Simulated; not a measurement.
# CaOs2: a trial structure relaxed, part 2 of 2

The task: take a trial cell of CaOs2 to zero force and stress.

DFT PBE, scalar-relativistic, plane waves, PAW.

### Step 5. Final relaxation

The end of the coarse run is made exact in the group found at a tolerance of 0.06 Å and reduced to its primitive cell.

The input, input.yaml:

```yaml
crystal:
  lattice:
    - [2.7631658678, 0.0, 0.0]
    - [0.0, 2.7631658678, 0.0]
    - [0.0, 0.0, 7.1933916172]
  atoms:
    - { symbol: Ca, position: [0.0, 0.0, 0.0] }
    - { symbol: Os, position: [0.5, 0.5, 0.3397014] }
    - { symbol: Os, position: [0.5, 0.5, 0.6602986] }
basis:
  ecutwfc: 420
kpoints:
  mp_grid: { grid: [16, 16, 8] }
hamiltonian:
  xc: pbe
scf:
  occupations: { method: gaussian, width: 0.1 }
output:
  forces: true
  stress: true
  eigenvalues: true
  write_density: true
  write_potential: true
  elf: true
  volumetric_format: npy
relax:
  adjacent_minimum: "off"
  f_tol: 0.01
  max_steps: 80
  cell: { stress_tol: 0.05 }
```

Started as:

```console
> dft run input.yaml --threads 1 --pin off --max-ram 2048MiB --backend cpu --events-out ev --progress --plain --runs-dir out
```

The program printed:

```text
Warning: RAYON_NUM_THREADS=1 ignored (pool sized by the plan → 1); use --threads N
Engine: dft, x86_64-unknown-linux-gnu
Pseudopotentials: kind: paw
Pseudopotential: Ca, paw, valence charge 10, recommended cutoff 420 eV (normal), Ca.paw
Pseudopotential: Os, paw, valence charge 16, recommended cutoff 420 eV (normal), Os.paw
Functional definition: PBE
  parameter kappa = 0.804
  parameter beta = 0.06672455060314922
  exchange = pbe_x(kappa = kappa, mu = beta*pi^2/3)
  correlation = pbe_c(beta = beta)
Crystal: 3 atoms, lattice volume = 54.922 Å³
Basis set: ecut = 420 eV, 1085 PW (Γ), exchange–correlation on 40×40×100 points (8 copies of the dense FFT grid, shifted against one another)
Bands: 26, of which v1, the nominal top of the filled ones, is band 21 counted from 1 (20 counted from 0)
Symmetry: 16 space group operations
Space group: P4/mmm (ITA 123), of the structure as read, at distance tolerance 3.8e-5 Å
k-points: 225 of 2048
Non-local potential: Ca, projectors of the file, l = 0: 3, l = 1: 2, l = 2: 2
Non-local potential: Os, projectors of the file, l = 0: 3, l = 1: 2, l = 2: 2, l = 3: 1
PAW form: soft (Blöchl's): semilocal exchange-correlation on the pseudo side does not see the compensation charge
PAW one-centre angular grid: Ca, 110 points (default); XC on 64 Gauss nodes
PAW one-centre angular grid: Os, 590 points (default); XC on 64 Gauss nodes
Initial density: superposition of atomic densities (neutral atoms: chi_scale 0, normalization atom), corrected by the library's trained network
Initial wavefunctions: pseudopotential atomic-orbital guess
Functional: x = pbe(κ = 0.804, μ = 0.2195149727645171), c = pbe(β = 0.06672455060314922)
SCF iter   1: F=—  HF=-24583.039503 eV  |F-HF|=—  |Δ(HF+E_count)|=         —  Δρ=1.14e-2  dr2=2.93e-2  ethr=1.77e-3  ⟨swp⟩=6.3  Hψ=26254  notcnv=0
preconditioner: auto → Kerker (q_TF=auto, 2.609 Å⁻¹)  [metal: Δε(μ)=0.009 eV  Ē_g=9.347 eV  σ=0.100 eV  W_gap=0.05  n_scr=16 (ndim 8)  ℏωp=24.5 eV  f_vac=0.000  D(μ)=2.34/eV (n_scr^D=18)]
SCF iter   2: F=—  HF=-24583.037447 eV  |F-HF|=—  |Δ(HF+E_count)|=   2.06e-3  Δρ=6.51e-3  dr2=1.40e-2  ethr=6.99e-5  ⟨swp⟩=1.0  Hψ=7650  notcnv=0
SCF iter   3: F=—  HF=-24583.035803 eV  |F-HF|=—  |Δ(HF+E_count)|=   1.64e-3  Δρ=1.90e-3  dr2=1.61e-3  ethr=3.34e-5  ⟨swp⟩=1.1  Hψ=5758  notcnv=0
SCF iter   4: F=—  HF=-24583.035615 eV  |F-HF|=—  |Δ(HF+E_count)|=   1.88e-4  Δρ=3.62e-4  dr2=6.57e-5  ethr=3.84e-6  ⟨swp⟩=2.6  Hψ=8469  notcnv=0
SCF iter   5: F=—  HF=-24583.035580 eV  |F-HF|=—  |Δ(HF+E_count)|=   3.56e-5  Δρ=6.66e-5  dr2=3.90e-6  ethr=1.56e-7  ⟨swp⟩=2.4  Hψ=8314  notcnv=0
SCF iter   6: F=—  HF=-24583.035580 eV  |F-HF|=—  |Δ(HF+E_count)|=   9.17e-8  Δρ=1.53e-5  dr2=2.36e-7  ethr=9.28e-9  ⟨swp⟩=2.3  Hψ=8286  notcnv=0
SCF iter   7: F=-24583.035580 eV  HF=-24583.035580 eV  |F-HF|=2.29e-8  |Δ(HF+E_count)|=   4.74e-9  Δρ=3.74e-6  dr2=2.96e-8  ethr=2.38e-10  ⟨swp⟩=8.6  Hψ=32734  notcnv=0
SCF 1 converged in 7 iterations: F = -24583.035580 eV  dr2 = 2.96e-8
relax step   1: F+E_penalty+E_count = -24583.03557964 eV  Δ(F+E_penalty+E_count) = +0.000e0 eV  max|allowed force component| = 3.824e-1 eV/Å  Δτ_max = 0.0000 Å  P = -0.076 GPa  Ω = 54.922 Å³  (7 SCF iters, dr2 threshold 1.00e-7 eV, accepted)
Crystal: 3 atoms, lattice volume = 54.407 Å³
Basis set: ecut = 420 eV, 1077 PW (Γ), exchange–correlation on 40×40×100 points (8 copies of the dense FFT grid, shifted against one another)
Initial density: handed on by an earlier stage of this run
Initial wavefunctions: those handed on with the density
iter 1 solved again at ethr=7.61e-5 eV; its pass at ethr=3.10e-3 eV (dr2=3.20e-2 eV) is discarded
SCF iter   1: F=—  HF=-24583.051986 eV  |F-HF|=—  |Δ(HF+E_count)|=         —  Δρ=4.08e-3  dr2=3.19e-2  ethr=7.61e-5  ⟨swp⟩=1.0  Hψ=32092  notcnv=0
preconditioner: auto → Kerker (q_TF=auto, 2.613 Å⁻¹)  [metal: Δε(μ)=0.005 eV  Ē_g=9.381 eV  σ=0.100 eV  W_gap=0.03  n_scr=18 (ndim 8)  ℏωp=24.7 eV  f_vac=0.000  D(μ)=1.72/eV (n_scr^D=8)]
SCF iter   2: F=—  HF=-24583.049428 eV  |F-HF|=—  |Δ(HF+E_count)|=   2.56e-3  Δρ=2.04e-3  dr2=8.78e-3  ethr=7.59e-5  ⟨swp⟩=1.0  Hψ=5860  notcnv=0
SCF iter   3: F=—  HF=-24583.048371 eV  |F-HF|=—  |Δ(HF+E_count)|=   1.06e-3  Δρ=3.18e-4  dr2=2.16e-4  ethr=2.09e-5  ⟨swp⟩=1.6  Hψ=5996  notcnv=0
SCF iter   4: F=—  HF=-24583.048287 eV  |F-HF|=—  |Δ(HF+E_count)|=   8.33e-5  Δρ=9.99e-5  dr2=8.61e-6  ethr=5.15e-7  ⟨swp⟩=2.1  Hψ=7062  notcnv=0
iter 5 did not close the SCF: its close was put off for the readings that it lacked (scf_convergence_deferred on its scf_iter line)
SCF iter   5: F=-24583.048287 eV  HF=-24583.048287 eV  |F-HF|=1.21e-8  |Δ(HF+E_count)|=   6.51e-7  Δρ=2.03e-5  dr2=2.25e-7  ethr=2.05e-8  ⟨swp⟩=2.2  Hψ=8085  notcnv=0
SCF iter   6: F=-24583.048287 eV  HF=-24583.048287 eV  |F-HF|=2.33e-10  |Δ(HF+E_count)|=   5.72e-8  Δρ=4.82e-6  dr2=1.44e-8  ethr=5.35e-10  ⟨swp⟩=5.7  Hψ=33996  notcnv=0
the search or the solves at the SCF's close seem to have found levels that the self-consistency loop had missed (the run counts 2). By its estimate they hold under 1e-12 electrons; where the run keeps them, the occupations were computed again with them
SCF 2 converged in 6 iterations: F = -24583.048287 eV  dr2 = 1.44e-8
relax step   2: F+E_penalty+E_count = -24583.04828687 eV  Δ(F+E_penalty+E_count) = -1.271e-2 eV  max|allowed force component| = 1.156e-1 eV/Å  Δτ_max = 0.0047 Å  P = +0.169 GPa  Ω = 54.407 Å³  energy of the carried Pulay correction = +1.217e-4 eV  (6 SCF iters, dr2 threshold 3.00e-7 eV, accepted)
Crystal: 3 atoms, lattice volume = 54.184 Å³
iter 1 solved again at ethr=1.34e-5 eV; its pass at ethr=3.10e-3 eV (dr2=5.63e-3 eV) is discarded
SCF iter   1: F=—  HF=-24583.050195 eV  |F-HF|=—  |Δ(HF+E_count)|=         —  Δρ=1.74e-3  dr2=5.44e-3  ethr=1.34e-5  ⟨swp⟩=1.8  Hψ=29180  notcnv=0
preconditioner: auto → Kerker (q_TF=auto, 2.615 Å⁻¹)  [metal: Δε(μ)=0.005 eV  Ē_g=9.375 eV  σ=0.100 eV  W_gap=0.03  n_scr=18 (ndim 8)  ℏωp=24.7 eV  f_vac=0.000  D(μ)=1.97/eV (n_scr^D=16)]
SCF iter   2: F=—  HF=-24583.049776 eV  |F-HF|=—  |Δ(HF+E_count)|=   4.19e-4  Δρ=9.97e-4  dr2=1.72e-3  ethr=1.30e-5  ⟨swp⟩=1.0  Hψ=5852  notcnv=0
SCF iter   3: F=—  HF=-24583.049543 eV  |F-HF|=—  |Δ(HF+E_count)|=   2.33e-4  Δρ=1.83e-4  dr2=6.44e-5  ethr=4.09e-6  ⟨swp⟩=1.4  Hψ=6061  notcnv=0
SCF iter   4: F=—  HF=-24583.049486 eV  |F-HF|=—  |Δ(HF+E_count)|=   5.64e-5  Δρ=6.85e-5  dr2=2.97e-6  ethr=1.53e-7  ⟨swp⟩=1.8  Hψ=6737  notcnv=0
iter 5 did not close the SCF: its close was put off for the readings that it lacked (scf_convergence_deferred on its scf_iter line)
SCF iter   5: F=-24583.049486 eV  HF=-24583.049486 eV  |F-HF|=7.77e-8  |Δ(HF+E_count)|=   1.38e-7  Δρ=1.44e-5  dr2=1.72e-7  ethr=7.07e-9  ⟨swp⟩=2.0  Hψ=7737  notcnv=0
SCF iter   6: F=-24583.049486 eV  HF=-24583.049486 eV  |F-HF|=1.96e-10  |Δ(HF+E_count)|=  9.46e-10  Δρ=3.34e-6  dr2=5.75e-9  ethr=4.09e-10  ⟨swp⟩=5.5  Hψ=33669  notcnv=0
the search or the solves at the SCF's close seem to have found levels that the self-consistency loop had missed (the run counts 2). By its estimate they hold under 1e-12 electrons; where the run keeps them, the occupations were computed again with them
SCF 3 converged in 6 iterations: F = -24583.049486 eV  dr2 = 5.75e-9
relax step   3: F+E_penalty+E_count = -24583.04948608 eV  Δ(F+E_penalty+E_count) = -1.199e-3 eV  max|allowed force component| = 9.846e-2 eV/Å  Δτ_max = 0.0130 Å  P = +0.520 GPa  Ω = 54.184 Å³  energy of the carried Pulay correction = +1.746e-4 eV  (6 SCF iters, dr2 threshold 3.00e-7 eV, accepted)
Crystal: 3 atoms, lattice volume = 54.477 Å³
iter 1 solved again at ethr=1.95e-5 eV; its pass at ethr=3.10e-3 eV (dr2=8.19e-3 eV) is discarded
SCF iter   1: F=—  HF=-24583.051271 eV  |F-HF|=—  |Δ(HF+E_count)|=         —  Δρ=1.41e-3  dr2=8.22e-3  ethr=1.95e-5  ⟨swp⟩=1.0  Hψ=23450  notcnv=0
preconditioner: auto → Kerker (q_TF=auto, 2.613 Å⁻¹)  [metal: Δε(μ)=0.003 eV  Ē_g=9.358 eV  σ=0.100 eV  W_gap=0.02  n_scr=18 (ndim 8)  ℏωp=24.6 eV  f_vac=0.000  D(μ)=2.03/eV (n_scr^D=18)]
SCF iter   2: F=—  HF=-24583.050742 eV  |F-HF|=—  |Δ(HF+E_count)|=   5.29e-4  Δρ=7.02e-4  dr2=2.38e-3  ethr=1.95e-5  ⟨swp⟩=1.0  Hψ=5854  notcnv=0
SCF iter   3: F=—  HF=-24583.050496 eV  |F-HF|=—  |Δ(HF+E_count)|=   2.46e-4  Δρ=1.72e-4  dr2=7.44e-5  ethr=5.66e-6  ⟨swp⟩=1.6  Hψ=6010  notcnv=0
SCF iter   4: F=—  HF=-24583.050443 eV  |F-HF|=—  |Δ(HF+E_count)|=   5.34e-5  Δρ=5.52e-5  dr2=1.82e-6  ethr=1.77e-7  ⟨swp⟩=2.0  Hψ=7658  notcnv=0
iter 5 did not close the SCF: its close was put off for the readings that it lacked (scf_convergence_deferred on its scf_iter line)
SCF iter   5: F=-24583.050442 eV  HF=-24583.050442 eV  |F-HF|=5.76e-8  |Δ(HF+E_count)|=   1.20e-7  Δρ=1.31e-5  dr2=1.61e-7  ethr=4.33e-9  ⟨swp⟩=2.6  Hψ=8645  notcnv=0
SCF iter   6: F=-24583.050442 eV  HF=-24583.050442 eV  |F-HF|=1.88e-9  |Δ(HF+E_count)|=   5.46e-9  Δρ=3.65e-6  dr2=8.95e-9  ethr=3.83e-10  ⟨swp⟩=5.6  Hψ=32943  notcnv=0
the search or the solves at the SCF's close seem to have found levels that the self-consistency loop had missed (the run counts 1). By its estimate they hold under 1e-12 electrons; where the run keeps them, the occupations were computed again with them
SCF 4 converged in 6 iterations: F = -24583.050442 eV  dr2 = 8.95e-9
relax step   4: F+E_penalty+E_count = -24583.05044240 eV  Δ(F+E_penalty+E_count) = -9.563e-4 eV  max|allowed force component| = 2.306e-2 eV/Å  Δτ_max = 0.0052 Å  P = -0.148 GPa  Ω = 54.477 Å³  energy of the carried Pulay correction = +1.050e-4 eV  (6 SCF iters, dr2 threshold 3.00e-7 eV, accepted)
Crystal: 3 atoms, lattice volume = 54.429 Å³
iter 1 solved again at ethr=4.41e-7 eV; its pass at ethr=3.10e-3 eV (dr2=1.85e-4 eV) is discarded
SCF iter   1: F=—  HF=-24583.050546 eV  |F-HF|=—  |Δ(HF+E_count)|=         —  Δρ=2.18e-4  dr2=1.87e-4  ethr=4.41e-7  ⟨swp⟩=1.0  Hψ=22985  notcnv=0
preconditioner: auto → Kerker (q_TF=auto, 2.613 Å⁻¹)  [metal: Δε(μ)=0.002 eV  Ē_g=9.367 eV  σ=0.100 eV  W_gap=0.01  n_scr=18 (ndim 8)  ℏωp=24.7 eV  f_vac=0.000  D(μ)=1.98/eV (n_scr^D=16)]
SCF iter   2: F=—  HF=-24583.050536 eV  |F-HF|=—  |Δ(HF+E_count)|=   9.70e-6  Δρ=1.02e-4  dr2=5.19e-5  ethr=4.41e-7  ⟨swp⟩=1.0  Hψ=5856  notcnv=0
SCF iter   3: F=—  HF=-24583.050481 eV  |F-HF|=—  |Δ(HF+E_count)|=   5.50e-5  Δρ=2.68e-5  dr2=1.93e-6  ethr=1.24e-7  ⟨swp⟩=1.6  Hψ=6011  notcnv=0
iter 4 did not close the SCF: its close was put off for the readings that it lacked (scf_convergence_deferred on its scf_iter line)
SCF iter   4: F=-24583.050481 eV  HF=-24583.050481 eV  |F-HF|=6.80e-9  |Δ(HF+E_count)|=   2.61e-7  Δρ=7.98e-6  dr2=3.89e-8  ethr=4.61e-9  ⟨swp⟩=2.0  Hψ=7404  notcnv=0
iter 5 did not close the SCF: its close was put off for the readings that it lacked (scf_convergence_deferred on its scf_iter line)
SCF iter   5: F=-24583.050481 eV  HF=-24583.050481 eV  |F-HF|=3.75e-10  |Δ(HF+E_count)|=  4.15e-10  Δρ=1.79e-6  dr2=2.44e-9  ethr=9.27e-11  ⟨swp⟩=2.3  Hψ=8085  notcnv=0
SCF iter   6: F=-24583.050481 eV  HF=-24583.050481 eV  |F-HF|=1.46e-11  |Δ(HF+E_count)|=  2.40e-10  Δρ=5.01e-7  dr2=1.78e-10  ethr=5.82e-12  ⟨swp⟩=4.3  Hψ=28397  notcnv=0
the search or the solves at the SCF's close seem to have found levels that the self-consistency loop had missed (the run counts 1). By its estimate they hold under 1e-12 electrons; where the run keeps them, the occupations were computed again with them
SCF 5 converged in 6 iterations: F = -24583.050481 eV  dr2 = 1.78e-10
relax step   5: F+E_penalty+E_count = -24583.05048087 eV  Δ(F+E_penalty+E_count) = -3.847e-5 eV  max|allowed force component| = 5.624e-3 eV/Å  Δτ_max = 0.0006 Å  P = +0.027 GPa  Ω = 54.429 Å³  energy of the carried Pulay correction = +1.162e-4 eV  (6 SCF iters, dr2 threshold 1.25e-7 eV, accepted)
Initial wavefunctions: pseudopotential atomic-orbital guess (no wavefunctions were taken with the density)
iter 1 solved again at ethr=1.03e-5 eV; its pass at ethr=3.10e-3 eV (dr2=4.34e-3 eV) is discarded
SCF iter   1: F=—  HF=-24583.050385 eV  |F-HF|=—  |Δ(HF+E_count)|=         —  Δρ=6.88e-5  dr2=2.59e-7  ethr=1.03e-5  ⟨swp⟩=2.0  Hψ=35218  notcnv=0
eigensolver tolerance schedule: the retry pair's looser diagonalisation over-reported the residual by 16728.00 of it (diagonalisation noise at an unbounded share of the residual, at the tolerance the schedule requests for it); recorded, not acted on — ethr = c·dr2/N_el stays at c = 1.0e-1
preconditioner: auto → Kerker (q_TF=auto, 2.613 Å⁻¹)  [metal: Δε(μ)=0.009 eV  Ē_g=9.365 eV  σ=0.100 eV  W_gap=0.05  n_scr=18 (ndim 8)  ℏωp=24.7 eV  f_vac=0.000  D(μ)=1.99/eV (n_scr^D=16)]
SCF iter   2: F=—  HF=-24583.050355 eV  |F-HF|=—  |Δ(HF+E_count)|=   3.01e-5  Δρ=3.52e-5  dr2=5.97e-8  ethr=6.17e-10  ⟨swp⟩=3.0  Hψ=12346  notcnv=0
SCF iter   3: F=—  HF=-24583.050356 eV  |F-HF|=—  |Δ(HF+E_count)|=   9.88e-7  Δρ=1.59e-5  dr2=1.27e-8  ethr=1.42e-10  ⟨swp⟩=1.0  Hψ=5850  notcnv=0
SCF iter   4: F=—  HF=-24583.050356 eV  |F-HF|=—  |Δ(HF+E_count)|=   2.49e-7  Δρ=8.94e-7  dr2=2.51e-10  ethr=3.03e-11  ⟨swp⟩=2.0  Hψ=10552  notcnv=0
SCF iter   5: F=—  HF=-24583.050356 eV  |F-HF|=—  |Δ(HF+E_count)|=  4.37e-11  Δρ=2.97e-7  dr2=5.14e-11  ethr=1.00e-12  ⟨swp⟩=1.0  Hψ=5853  notcnv=0
SCF iter   6: F=-24583.050356 eV  HF=-24583.050356 eV  |F-HF|=7.28e-12  |Δ(HF+E_count)|=    0.00e0  Δρ=1.55e-7  dr2=1.01e-11  ethr=1.00e-12  ⟨swp⟩=4.9  Hψ=21174  notcnv=0
SCF 6 converged in 6 iterations: F = -24583.050356 eV  dr2 = 1.01e-11
relax step   6: F+E_penalty+E_count = -24583.05035645 eV  Δ(F+E_penalty+E_count) = +1.244e-4 eV  max|allowed force component| = 5.653e-3 eV/Å  Δτ_max = 0.0000 Å  P = +0.031 GPa  Ω = 54.429 Å³  stress off target by 3.39e-2 GPa  SCF on the basis re-selected at this cell (its energy is not comparable with the rows above)  (6 SCF iters)
basis re-selected at this cell: Δ(F+E_penalty+E_count) = +1.244e-4 eV, ΔP = +0.003 GPa vs the last step (what re-selecting the basis moved, of the pressure what is left beyond the Pulay correction that the steps carried, after the strain that the cell walked since its last selection, with what the two solves' SCF thresholds leave and, on support functions, any second-order correction that the steps lacked; it is no measure of the basis error at this ecutwfc). This SCF's stress stands 3.39e-2 GPa from its target on what of the cell is left free (relax.cell.stress_tol is 5.00e-2 GPa) and its largest allowed force component is 5.65e-3 eV/Å (relax.f_tol is 1.00e-2 eV/Å): within both
SCF converged after 6 iterations
Free energy (F): -24583.050356 eV
Harris-Foulkes:  -24583.050356 eV  (|F-HF|=7.28e-12)
Internal energy: -24583.040429 eV  (E = F + TS)
E sigma→0 (E₀):  -24583.045393 eV
Entropy (-TS):   -0.009928 eV (-3.309 meV/atom)
Fermi energy:    17.007856 eV
--- Per-component energies (eV) ---
  E_band       = -437.383277
  E_kinetic    = 1404.988916
  E_local      = -3178.127371  (includes V_loc(G=0)·N_el)
  E_nonlocal   = 61.716131
  E_hartree    = 1247.744271
  E_xc         = -669.432737
  E_vxc        = -737.616476  (∫ρ·V_xc dr)
  E_paw        = -18882.160064  (= ΣΔE_a)
  E_vpaw       = -483.832888  (= ΣTr[D̂ρ^β])
  E_aug_tail   = -0.000163  (compensation charges beyond the density's cutoff)
  E_ewald      = -4567.769412
  E_smearing   = -0.009928  (= −TS)
  E_closure    = -0.000000  (closes the sum)
  Σ components = -24583.050356   (vs F -24583.050356, Δ=0.00e0)
--- Forces (eV/Å), atoms counted from 1 ---
  atom   1  Ca    -0.00000000     0.00000000     0.00000000
  atom   2  Os     0.00000000     0.00000000    -0.00565349
  atom   3  Os    -0.00000000     0.00000000     0.00565349
  max |Σ_I F_I| component: 8.67e-19 eV/Å
--- Stress (GPa, compression-positive) ---
        0.028902      -0.000000       0.000000
       -0.000000       0.028902       0.000000
        0.000000       0.000000       0.033902
  P = ⅓ Tr σ = 0.0306 GPa (0.306 kbar)
--- Band table (eV; the first three rows and the last of 225) ---
  k-point 0: bands = ["-69.0610", "-68.9583", "-29.0896", "-28.2096", "-28.2096", "-28.0940", "-28.0940", "-28.0046", "-23.6362", "-4.5448", "-3.8688", "-3.8688", "8.9455", "11.3827", "12.1368", "12.2291", "13.0584", "15.0751", "15.7313", "15.7313", "16.3814", "18.2487", "18.3127", "18.3127", "18.4813", "18.6881"]
  k-point 1: bands = ["-69.0610", "-68.9583", "-29.0895", "-28.2096", "-28.2096", "-28.0940", "-28.0940", "-28.0048", "-23.6360", "-4.5454", "-3.8688", "-3.8688", "8.9861", "11.3035", "12.1916", "12.2316", "13.0545", "14.8107", "15.7230", "15.7230", "16.6718", "18.2524", "18.3362", "18.3362", "18.4817", "18.7180"]
  k-point 2: bands = ["-69.0610", "-68.9583", "-29.0891", "-28.2096", "-28.2096", "-28.0940", "-28.0940", "-28.0054", "-23.6357", "-4.5468", "-3.8688", "-3.8688", "9.0938", "11.1178", "12.2378", "12.3205", "13.0450", "14.3581", "15.7036", "15.7036", "17.1829", "18.2615", "18.3934", "18.3934", "18.4827", "18.7883"]
  k-point 224: bands = ["-69.0036", "-68.9024", "-28.9731", "-28.6665", "-28.6665", "-28.5322", "-28.5322", "-27.9175", "-23.0724", "-5.2942", "-5.2942", "-4.0220", "11.8378", "12.5052", "12.5052", "12.8196", "13.4973", "14.9545", "15.8687", "15.8687", "18.7042", "18.7042", "20.2644", "20.5710", "20.6902", "22.8191"]
--- Relaxed structure (5 steps of the walk, 5 accepted, 1 SCFs on fresh bases) ---
  F+E_penalty+E_count = -24583.05035645 eV   max|allowed force component| = 5.653e-3 eV/Å   (the final SCF, on the basis selected at the relaxed cell)
  cell:  # Å, volume = 54.4294 Å³
    - [2.73503970089128, 3.3250270541843225e-34, 0.0]
    - [3.3250270541843225e-34, 2.73503970089128, 0.0]
    - [0.0, 0.0, 7.27622947963377]
  atoms:
    - { symbol: Ca, position: [1.3714950829224945e-33, 1.682377587326346e-34, 0.0] }
    - { symbol: Os, position: [0.5, 0.5, 0.33935477331385233] }
    - { symbol: Os, position: [0.5, 0.5, 0.6606452266861478] }
```

Run time: 67 s. Hardware: 1 thread of Intel Xeon Platinum 8488C (Sapphire Rapids), shared host; peak memory 0.59 GiB.

Relaxation path:

```csv
step,E - E(step 1) (eV/cell),largest force component (eV/Å),pressure (GPa),volume (Å³)
1,0.0000,0.3824,-0.08,54.92
2,-0.0127,0.1156,0.17,54.41
3,-0.0139,0.0985,0.52,54.18
4,-0.0149,0.0231,-0.15,54.48
5,-0.0149,0.0056,0.03,54.43
6,-0.0148,0.0057,0.03,54.43
```

Step 1 is the start. Step 6 repeats the geometry before it on a plane-wave basis chosen anew for that cell, so its energy need not be comparable with the rows above.

|  | before | after | change |
| --- | --- | --- | --- |
| a (Å) | 2.763 | 2.735 | -1.0 % |
| b (Å) | 2.763 | 2.735 | -1.0 % |
| c (Å) | 7.193 | 7.276 | +1.2 % |
| volume (Å³/atom) | 18.31 | 18.14 | -0.9 % |
| shortest distance (Å) | 2.306 | 2.338 | +1.4 % |
| space group (0.01 Å) | P4/mmm | P4/mmm | same |

Forces and stress were held to the start's 16 operations: a distortion of lower symmetry was not tested.

Density in a lattice plane of the grid's cell (edges 2.74 and 7.28 Å, at 0.500 of the third edge), which holds Os.

Ten even steps from ' ' (0.10 e/Å³) to '@' (7.82 e/Å³):
```
                    
                    
                    
                    
      ..--==--..    
    ..++%%@@%%++..  
    ::**@@@@@@**::  
    ..--**%%**--..  
      ..::::::..    
          ..        
      ..::::::..    
    ..--**%%**--..  
    ::**@@@@@@**::  
    ..++%%@@%%++..  
      ..--==--..    
                    
                    
                    
                    
                    
```
Columns run along the first of these edges and rows up along the second, over one cell in 10 and 20 even steps from the bottom left corner. Atoms in the plane (fractional): Os at (0.50, 0.34), Os at (0.50, 0.66).

ELF in the same plane.

Values, 12 rows by 6 columns:
```
0.06 0.15 0.43 0.60 0.43 0.15
0.44 0.42 0.41 0.42 0.41 0.42
0.49 0.32 0.51 0.67 0.51 0.32
0.40 0.39 0.66 0.29 0.66 0.39
0.28 0.26 0.56 0.66 0.56 0.26
0.26 0.35 0.38 0.35 0.38 0.35
0.28 0.26 0.56 0.66 0.56 0.26
0.40 0.39 0.66 0.29 0.66 0.39
0.49 0.32 0.51 0.67 0.51 0.32
0.44 0.42 0.41 0.42 0.41 0.42
0.06 0.15 0.43 0.60 0.43 0.15
0.03 0.05 0.25 0.49 0.25 0.05
```
Columns run along the first of these edges and rows up along the second, over one cell in 6 and 12 even steps from the bottom left corner. Atoms in the plane (fractional): Os at (0.50, 0.34), Os at (0.50, 0.66).

Both are smooth fields of the valence electrons: close to the nuclei they are not physical.

The highest ELF values outside the cores: 0.60 between the atoms, 1.9 Å from Os.

### Step 6. Summary of results

The summary covers parts 1 to 2. Changes of volume or cell count from the first structure of part 1.

```
                              quantity                                                                      value
symmetry at the end (tolerance 0.05 Å)                                               space group P4/mmm (No. 123)
                     conventional cell  a = 2.735 Å, b = 2.735 Å, c = 7.276 Å, α = 90.00°, β = 90.00°, γ = 90.00°
                                volume                                                              18.14 Å³/atom
              energy over the elements                                                              +0.97 eV/atom
                       gap on the mesh                                                               none (metal)
```

In words: The space group P4/mmm (No. 123) is kept, and the volume per atom grows by 7.8 % from the first guess. The formation energy is positive, so the separate elements lie lower. No finished test with a distortion of lower symmetry is shown, so the end may be a saddle point. Spin-orbit coupling is left out for Os. Other magnetic orders were not searched.
